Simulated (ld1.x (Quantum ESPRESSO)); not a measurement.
**Pseudopotential generation for Cu: PAW, LDA (PW92)**

Task: generate the file, and judge it by its errors in other configurations, its logarithmic derivatives, its ghosts and its cutoff.

Program: ld1.x (Quantum ESPRESSO) 7.5. Reference atom: LDA (PW92), scalar-relativistic, spherical and spin-unpolarised. All values are calculated.

## 1. The atom and the settings

Typed settings, in words:

| Item | Value |
| --- | --- |
| element | copper (Cu, Z = 29) |
| type | PAW |
| frozen core | [Ar] |
| valence charge | 11 |
| reference configuration | 3d10 4s1 4p0 |
| partial waves | 4s (bound): rcut 1.85, rcutus 2.10 bohr; 4s channel at -0.05 Ry: rcut 1.85, rcutus 2.10 bohr; 4p (bound, empty): rcut 2.90, rcutus 3.90 bohr; 4p channel at 2.6 Ry: rcut 2.90, rcutus 3.90 bohr; 3d (bound): rcut 1.10, rcutus 1.15 bohr; 3d channel at 1.9 Ry: rcut 1.10, rcutus 1.15 bohr |
| local potential | all-electron potential smoothed inside 1.90 bohr (lloc = -1) |
| core correction | a·sin(br)/r model core, default radius (core density twice the valence density) |
| augmentation charge | PSQ, inside the norm-conserving radii |

The nodes and maxima of the atom's own shells, from an earlier all-electron run, set the scale for the radii.

All-electron outer shells of the reference configuration (LDA (PW92), scalar-relativistic, ld1.x):

| shell | level (eV) | outermost node (bohr) | outermost maximum (bohr) |
| --- | --- | --- | --- |
| 3s | -114.15 | 0.29 | 0.61 |
| 3p | -72.03 | 0.26 | 0.62 |
| 3d | -5.32 | – | 0.60 |
| 4s | -4.86 | 0.89 | 2.24 |
| 4p | -0.78 | 0.98 | 3.52 |

## 2. Generating the potential

Cu.in

```
 &input
   title='Cu', zed=29., rel=1, dft='PW', iswitch=3,
   config='[Ar] 3d10 4s1 4p0',
   nld=3, rlderiv=4.25, eminld=-2.0, emaxld=5.0, deld=0.02
 /
 &inputp
   pseudotype=3, lpaw=.true., tm=.true., lloc=-1, rcloc=1.90,
   nlcc=.true.,
   which_augfun='PSQ', rmatch_augfun_nc=.true.,
   file_pseudopw='Cu.UPF', file_wfcaegen='ae.wfc', file_wfcncgen='nc.wfc', file_beta='beta', file_chi='chi', file_wfcusgen='us.wfc'
 /
6
4S  1  0   1.00   0.00  1.85  2.10  0.0
4S  1  0   0.00  -0.05  1.85  2.10  0.0
4P  2  1   0.00   0.00  2.90  3.90  0.0
4P  2  1   0.00   2.60  2.90  3.90  0.0
3D  3  2  10.00   0.00  1.10  1.15  0.0
3D  3  2   0.00   1.90  1.10  1.15  0.0
 &test
   configts(1)='3d10 4s1 4p0'
 /
```

On the command line:

```
$ ld1.x < Cu.in > Cu.out
```

Output in Cu.out (without the banner and most projector matrices):

```text
     Program LD1 v.7.5
     --------------------------- All-electron run ----------------------------

     Cu
     scalar relativistic calculation

     atomic number is 29.00
     dft =PW   lsd =0 sic =0 latt =0  beta=0.20 tr2=1.0E-14
     Exchange-correlation= PW
                           (   1   4   0   0   0   0   0)
     mesh =1199 r(mesh) = 100.25372 a.u. xmin = -7.00 dx = 0.01250
     1 Ry =  13.60569312 eV, c = 137.03599908

     n l     nl                  e(Ry)          e(Ha)          e(eV)
     1 0     1S 1( 2.00)      -649.2397      -324.6199     -8833.3565
     2 0     2S 1( 2.00)       -77.9374       -38.9687     -1060.3921
     2 1     2P 1( 6.00)       -67.3560       -33.6780      -916.4252
     3 0     3S 1( 2.00)        -8.3899        -4.1949      -114.1499
     3 1     3P 1( 6.00)        -5.2942        -2.6471       -72.0317
     3 2     3D 1(10.00)        -0.3913        -0.1957        -5.3240
     4 0     4S 1( 1.00)        -0.3571        -0.1785        -4.8581
     4 1     4P 1( 0.00)        -0.0574        -0.0287        -0.7816

     final scf error:  2.2E-16 reached in  23 iterations

     Etot =   -3304.526658 Ry,   -1652.263329 Ha,  -44960.375630 eV

     Ekin =    3352.277485 Ry,    1676.138742 Ha,   45610.058723 eV
     Encl =   -7962.292048 Ry,   -3981.146024 Ha, -108332.502157 eV
     Eh   =    1435.291357 Ry,     717.645679 Ha,   19528.133752 eV
     Exc  =    -129.803453 Ry,     -64.901727 Ha,   -1766.065949 eV

     normalization and overlap integrals

     s(1S/1S) =  1.000000  <r> =   0.0522  <r2> =    0.0037  r(max) =   0.0341
     s(2S/2S) =  1.000000  <r> =   0.2357  <r2> =    0.0655  r(max) =   0.1960
     s(2P/2P) =  1.000000  <r> =   0.2066  <r2> =    0.0524  r(max) =   0.1585
     s(3S/3S) =  1.000000  <r> =   0.7133  <r2> =    0.5890  r(max) =   0.6112
     s(3P/3P) =  1.000000  <r> =   0.7502  <r2> =    0.6671  r(max) =   0.6189
     s(3D/3D) =  1.000000  <r> =   1.0469  <r2> =    1.5705  r(max) =   0.5961
     s(4S/4S) =  1.000000  <r> =   2.8944  <r2> =    9.8876  r(max) =   2.2428
     s(4P/4P) =  1.000000  <r> =   4.8673  <r2> =   29.4081  r(max) =   3.5173

     ------------------------ End of All-electron run ------------------------

     --------------------- Generating PAW atomic setup --------------------

      Generating local potential from pseudized AE potential:
      Matching radius rcloc =   1.9000

      Local pseudo, rcloc= 1.883 Estimated cut-off energy=     6.96 Ry

      Computing core charge for nlcc:

       r > 0.36 : true rho core
       r < 0.36 : rho core = a sin(br)/r    a=  47.07  b=   6.61

      Integrated core pseudo-charge :  10.73
      Wfc-us  4S rcutus= 2.081  Estimated cut-off energy=    10.04 Ry
      Wfc-us  4S rcutus= 2.081  Estimated cut-off energy=    10.47 Ry
      Wfc-us  4P rcutus= 3.887  Estimated cut-off energy=     5.01 Ry
      Wfc-us  4P rcutus= 3.887  Estimated cut-off energy=     6.32 Ry
      Wfc-us  3D rcutus= 1.142  Estimated cut-off energy=    88.04 Ry
      Wfc-us  3D rcutus= 1.142  Estimated cut-off energy=   115.44 Ry

     Required augmentation: PSQ   radius:    3.900000

     Q pseudized with Bessel functions
     Expected ecutrho=     358.2189 due to l1=  2   l2=  2

     Estimated PAW energy = -207.766162 Ryd

     The PAW screened D coefficients
     0.53434     0.53659     0.00000     0.00000     0.00000     0.00000
     0.53659     0.53897     0.00000     0.00000     0.00000     0.00000
     0.00000     0.00000     0.07571     0.09865     0.00000     0.00000
     0.00000     0.00000     0.09865     0.26359     0.00000     0.00000
     0.00000     0.00000     0.00000     0.00000    -4.45015    -2.64503
     0.00000     0.00000     0.00000     0.00000    -2.64503    -1.62629

     The PAW descreened D coefficients (US)
     0.32708     0.31511     0.00000     0.00000     0.00000     0.00000
     0.31511     0.30344     0.00000     0.00000     0.00000     0.00000
     0.00000     0.00000    -0.00427    -0.00183     0.00000     0.00000
     0.00000     0.00000    -0.00183     0.45613     0.00000     0.00000
     0.00000     0.00000     0.00000     0.00000    -2.12184    -1.05016
     0.00000     0.00000     0.00000     0.00000    -1.05016    -0.50182

     ------------------- End of pseudopotential generation -------------------

     [... the all-electron block is printed once more ...]


     Computing logarithmic derivative in   4.26940
     Computing logarithmic derivative in   4.26940
     Computing the partial wave expansion
     R is outside the sphere for l=    0 j= 0.00
     R is outside the sphere for l=    0 j= 0.00
     R is outside the sphere for l=    1 j= 0.00
     R is outside the sphere for l=    1 j= 0.00
     R is outside the sphere for l=    2 j= 0.00
     R is outside the sphere for l=    2 j= 0.00

     ---------------------- Testing the pseudopotential ----------------------

     Cu
     scalar relativistic calculation

     atomic number is 29.00   valence charge is 11.00
     dft = SLA  PW   NOGX NOGC   lsd =0 sic =0 latt =0  beta=0.20 tr2=1.0E-14
     mesh =1199 r(mesh) = 100.25372 xmin = -7.00 dx = 0.01250

     n l     nl             e AE (Ry)        e PS (Ry)    De AE-PS (Ry)
     3 2     3D   1(10.00)       -0.39130       -0.39135        0.00005
     1 0     4S   1( 1.00)       -0.35707       -0.35709        0.00002
     2 1     4P   1( 0.00)       -0.05745       -0.05748        0.00003

     eps = 1.9E-15  iter =  6

     Etot =   -3304.526658 Ry,   -1652.263329 Ha,  -44960.375630 eV
     Etotps =  -207.766175 Ry,    -103.883088 Ha,   -2826.802822 eV

     Ekin =     188.040235 Ry,      94.020118 Ha,    2558.417736 eV
     Encl =    -366.578862 Ry,    -183.289431 Ha,   -4987.559505 eV
     Ehrt =     100.575848 Ry,      50.287924 Ha,    1368.404127 eV
     Ecxc =    -129.803397 Ry,     -64.901698 Ha,   -1766.065180 eV
     (Ecc =     -25.274971 Ry,     -12.637485 Ha,    -343.883495 eV)

     ---------------------- End of pseudopotential test ----------------------
```

It took 2 s on 1 thread of Neoverse-V1, shared host. This counts the later configuration tests of the new file too.

All-electron and pseudo partial waves u(r) = r·R(r), from the program's wave files:

```
r (bohr)    4s AE   4s PS
   0.195   0.1363  0.0604
   0.390  -0.1749  0.1227
   0.585  -0.2480  0.1880
   0.780  -0.1088  0.2566
   0.975   0.0857  0.3274
   1.170   0.2633  0.3981
   1.365   0.4026  0.4654
   1.560   0.5026  0.5252
   1.755   0.5685  0.5735
   1.950   0.6069  0.6072
   2.145   0.6241  0.6241
   2.340   0.6252  0.6252
   2.535   0.6145  0.6145
   2.730   0.5952  0.5952
   2.925   0.5700  0.5700
   3.120   0.5408  0.5408
   3.315   0.5093  0.5093
   3.510   0.4766  0.4766
   3.705   0.4437  0.4437
   3.900   0.4111  0.4111
   4.095   0.3794  0.3794
   4.290   0.3489  0.3489
   4.485   0.3199  0.3199
   4.680   0.2925  0.2925
   4.875   0.2668  0.2668
   5.070   0.2429  0.2429
```

[end of part 1 of 2]
